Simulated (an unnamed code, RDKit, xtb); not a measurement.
# C5H6Cl2O: ranking a sample of isomers, part 2 of 2

A sample of isomers of C5H6Cl2O is drawn. Aim: find which of them has the lowest free energy at 298.15 K, then its properties. The sample is small against all isomers, and the most stable one of this formula need not be in it.

xtb, the unnamed code and PySCF; isolated molecules. The steps go on from the part before.

## 10. c801b at MP2/def2-TZVPP

input.yaml reads:

```yaml
basis:
  gaussian: {orbitals: def2-TZVPP}
crystal:
  periodic: [false, false, false]
  atoms:
    - symbol: C
      position_ang: [0.928015, 0.219755, 0.277124]
    - symbol: C
      position_ang: [1.948769, 1.362808, 0.315207]
    - symbol: C
      position_ang: [0.880305, 2.258802, 1.005844]
    - symbol: C
      position_ang: [-0.135788, 1.074472, 1.036323]
    - symbol: C
      position_ang: [-0.578023, 0.566059, 2.395681]
    - symbol: Cl
      position_ang: [-1.620287, -0.881630, 2.222960]
    - symbol: Cl
      position_ang: [0.853562, 0.203976, 3.449267]
    - symbol: O
      position_ang: [0.915659, -0.888077, -0.192808]
    - symbol: H
      position_ang: [2.323773, 1.681507, -0.679081]
    - symbol: H
      position_ang: [2.822009, 1.109923, 0.952203]
    - symbol: H
      position_ang: [0.533971, 3.111619, 0.392903]
    - symbol: H
      position_ang: [1.172214, 2.626648, 2.006840]
    - symbol: H
      position_ang: [-1.050234, 1.229794, 0.424853]
    - symbol: H
      position_ang: [-1.166936, 1.319796, 2.950683]
correlation: {method: mp2, frozen_orbitals: {H: 0, O: 1, Cl: 5, C: 1}}
```

Started as:

```
$ dft run input.yaml --threads 2 --pin off --max-ram 5220MiB --events-out events.jsonl --progress --plain --runs-dir runs
```

Standard output:

```text
Warning: RAYON_NUM_THREADS=2 ignored (pool sized by the plan → 2); use --threads N
Functional definition: HF
  name "HF"
  exchange = exact_x
  correlation = 0
2139 factors; integrals over basis functions are off by at most 9.8e-4 eV
mean field evaluation 1: about -32288.2624 eV, gradient 4.4e1 eV
mean field evaluation 2: about -32288.7059 eV, gradient 4.4e1 eV
mean field evaluation 4: about -32293.7391 eV, gradient 6.5e0 eV
mean field evaluation 8: about -32293.8973 eV, gradient 6.6e-1 eV
mean field evaluation 16: about -32293.9008 eV, gradient 5.9e-6 eV
mean field -32293.90078845 eV, -1186.7789643834 hartree, gradient 5.9e-6 eV, S^2 0.000000; 0 other end points of the search recorded, 0 dependent functions left out
16 core orbitals not correlated: weight in the atoms' cores, before any rotation towards them, 1.000 or more for the frozen orbitals, at most 0.000 for the correlated occupied ones
reference -32293.90078845 eV, -1186.7789643834 hartree; 23, 23 occupied and 315, 315 virtual orbitals, 2139 factors
second order -38.95845993 eV of doubles, -0.00000000 eV of singles
Total energy: -32332.85924838 eV, -1188.2106613789 hartree
```

Run time: 23 s. Hardware: 2 threads of Intel Xeon at 2.70GHz, shared host; peak memory 1.4 GiB.

## 11. c257b at CCSD(T)/def2-SVP

input.yaml reads:

```yaml
crystal:
  periodic: [false, false, false]
  atoms:
    - {symbol: C, position_ang: [-1.029294, -0.622655, 0.353644]}
    - {symbol: C, position_ang: [-0.670536, 0.619831, -0.092802]}
    - {symbol: C, position_ang: [0.181876, 1.129409, -1.173599]}
    - {symbol: C, position_ang: [-1.433747, 1.318848, 1.022881]}
    - {symbol: C, position_ang: [-1.853418, -0.118191, 1.508129]}
    - {symbol: Cl, position_ang: [1.651751, 2.008932, -0.524531]}
    - {symbol: Cl, position_ang: [0.703233, -0.235737, -2.267865]}
    - {symbol: O, position_ang: [-0.805897, -1.885446, -0.016102]}
    - {symbol: H, position_ang: [-0.231231, -1.843253, -0.815600]}
    - {symbol: H, position_ang: [-0.303160, 1.868514, -1.838357]}
    - {symbol: H, position_ang: [-2.280725, 1.963681, 0.705414]}
    - {symbol: H, position_ang: [-0.801533, 1.878061, 1.743937]}
    - {symbol: H, position_ang: [-2.939549, -0.339875, 1.454611]}
    - {symbol: H, position_ang: [-1.477167, -0.400811, 2.513260]}
basis:
  gaussian:
    orbitals: def2-SVP
correlation:
  method: ccsd_t
  frozen_orbitals: {H: 0, O: 1, Cl: 5, C: 1}
```

Started as:

```
$ dft run input.yaml --threads 2 --pin off --max-ram 5220MiB --events-out events.jsonl --progress --plain --runs-dir runs
```

Standard output, shortened:

```text
Warning: RAYON_NUM_THREADS=2 ignored (pool sized by the plan → 2); use --threads N
[... 2 set-up lines as earlier in the session ...]
[...]
1497 factors; integrals over basis functions are off by at most 1.1e-3 eV
[...]
mean field -32276.45311661 eV, -1186.1377742697 hartree, gradient 4.2e-6 eV, S^2 0.000000; 0 other end points of the search recorded, 0 dependent functions left out
16 core orbitals not correlated: weight in the atoms' cores, before any rotation towards them, 1.000 or more for the frozen orbitals, at most 0.000 for the correlated occupied ones
reference -32276.45311661 eV, -1186.1377742697 hartree; 23, 23 occupied and 111, 111 virtual orbitals, 1497 factors
second order -30.76777508 eV of doubles, -0.00000000 eV of singles
cycle   1  -31.49785193 eV  change   -7.3e-1 eV  update   1.2e-1
[...]
cycle   9  -32.45134766 eV  change   -1.9e-5 eV  update   3.8e-5
perturbative correction -1.11076750 eV, -0.0408199528 hartree
Total energy: -32310.01523177 eV, -1187.3711592527 hartree
```

It took 52 s on 2 threads of Intel Xeon at 2.70GHz, shared host; peak memory 1.4 GiB.

## 12. Free energies and the winner

Energies in kcal/mol from c801b; G adds the thermal terms to the CCSD(T)/def2-SVP + MP2/def2-TZVPP - MP2/def2-SVP energy. The columns left of the relaxed level are at the tight-binding geometries.

| label | SMILES | spin | GFN2-xTB | HF/STO-3G | r2SCAN-D4/def2-SVP | PBE-D3(BJ)/def2-SVP | HF/def2-SVP | MP2/def2-SVP | CCSD(T)/def2-SVP + MP2/def2-TZVPP - MP2/def2-SVP | G | share at equilibrium | T1 |
| --- | --- | --- | --- | --- | --- | --- | --- | --- | --- | --- | --- | --- |
| c801b | O=C1CC[C@@H]1C(Cl)Cl | singlet | 0.0 | 0.0 | 0.0 | 0.0 | 0.0 | 0.0 | 0.0 | 0.0 | 100.0 % | 0.012 |
| c257b | OC1=C(C(Cl)Cl)CC1 | singlet | 7.2 | 18.4 | 9.7 | 8.4 | 13.3 | 12.5 | 10.4 | 10.4 | < 0.1 % | 0.011 |
| c715a | OC1=CC[C@@H]1C(Cl)Cl | singlet | 12.0 | 24.2 | 12.3 | 11.4 | 15.4 | 13.8 | 11.2 | 11.1 | < 0.1 % | 0.011 |

Lowest found: c801b, `O=C1CC[C@@H]1C(Cl)Cl`, a singlet. Bond lengths: C1–C2 1.533 Å, C2–C3 1.556 Å, C1–C4 1.562 Å, C3–C4 1.561 Å, C4–C5 1.517 Å, C5–Cl6 1.792 Å, C5–Cl7 1.814 Å, C1–O8 1.203 Å, C2–H9 1.109 Å, C2–H10 1.110 Å, C3–H11 1.106 Å, C3–H12 1.106 Å, C4–H13 1.111 Å, C5–H14 1.106 Å. Some angles: C1–C2–C3 89.0°, C2–C1–C4 91.9°, C2–C1–O8 134.7°, C4–C1–O8 133.4°, C2–C3–C4 91.1°, C1–C4–C3 87.8°, C1–C4–C5 116.8°, C3–C4–C5 117.5°, C4–C5–Cl6 110.7°, C4–C5–Cl7 110.9°.

```xyz
14

C     0.9280    0.2198    0.2771
C     1.9488    1.3628    0.3152
C     0.8803    2.2588    1.0058
C    -0.1358    1.0745    1.0363
C    -0.5780    0.5661    2.3957
Cl   -1.6203   -0.8816    2.2230
Cl    0.8536    0.2040    3.4493
O     0.9157   -0.8881   -0.1928
H     2.3238    1.6815   -0.6791
H     2.8220    1.1099    0.9522
H     0.5340    3.1116    0.3929
H     1.1722    2.6266    2.0068
H    -1.0502    1.2298    0.4249
H    -1.1669    1.3198    2.9507
```

## 13. Results

What follows sums up all 2 parts.

| quantity | value |
| --- | --- |
| lowest structure found | O=C1CC[C@@H]1C(Cl)Cl, singlet |
| next finalist | OC1=C(C(Cl)Cl)CC1, singlet, 10.4 kcal/mol higher in G |
| share at equilibrium, among the finalists | 100.0 % |
| funnel | 7 starts, 7 minima at GFN2-xTB from these starts (9 with those found later), 8 screening runs, 3 relaxed, 3 ranked |

In words: The search ends on `O=C1CC[C@@H]1C(Cl)Cl`. The margin of 10.4 kcal/mol over the next finalist is beyond the usual error of the last level; it says nothing of structures that weren't ranked. GFN2-xTB, HF/STO-3G, r2SCAN-D4/def2-SVP, PBE-D3(BJ)/def2-SVP, HF/def2-SVP and MP2/def2-SVP already put its bonding pattern lowest among the structures in one piece. One minimum inside the window was never screened. Lowest found is not proven lowest: the search is finite, and each finalist counts with one conformer. Only 3 drawn patterns were tried, so whole families of isomers are missing, and the result ranks this sample alone.
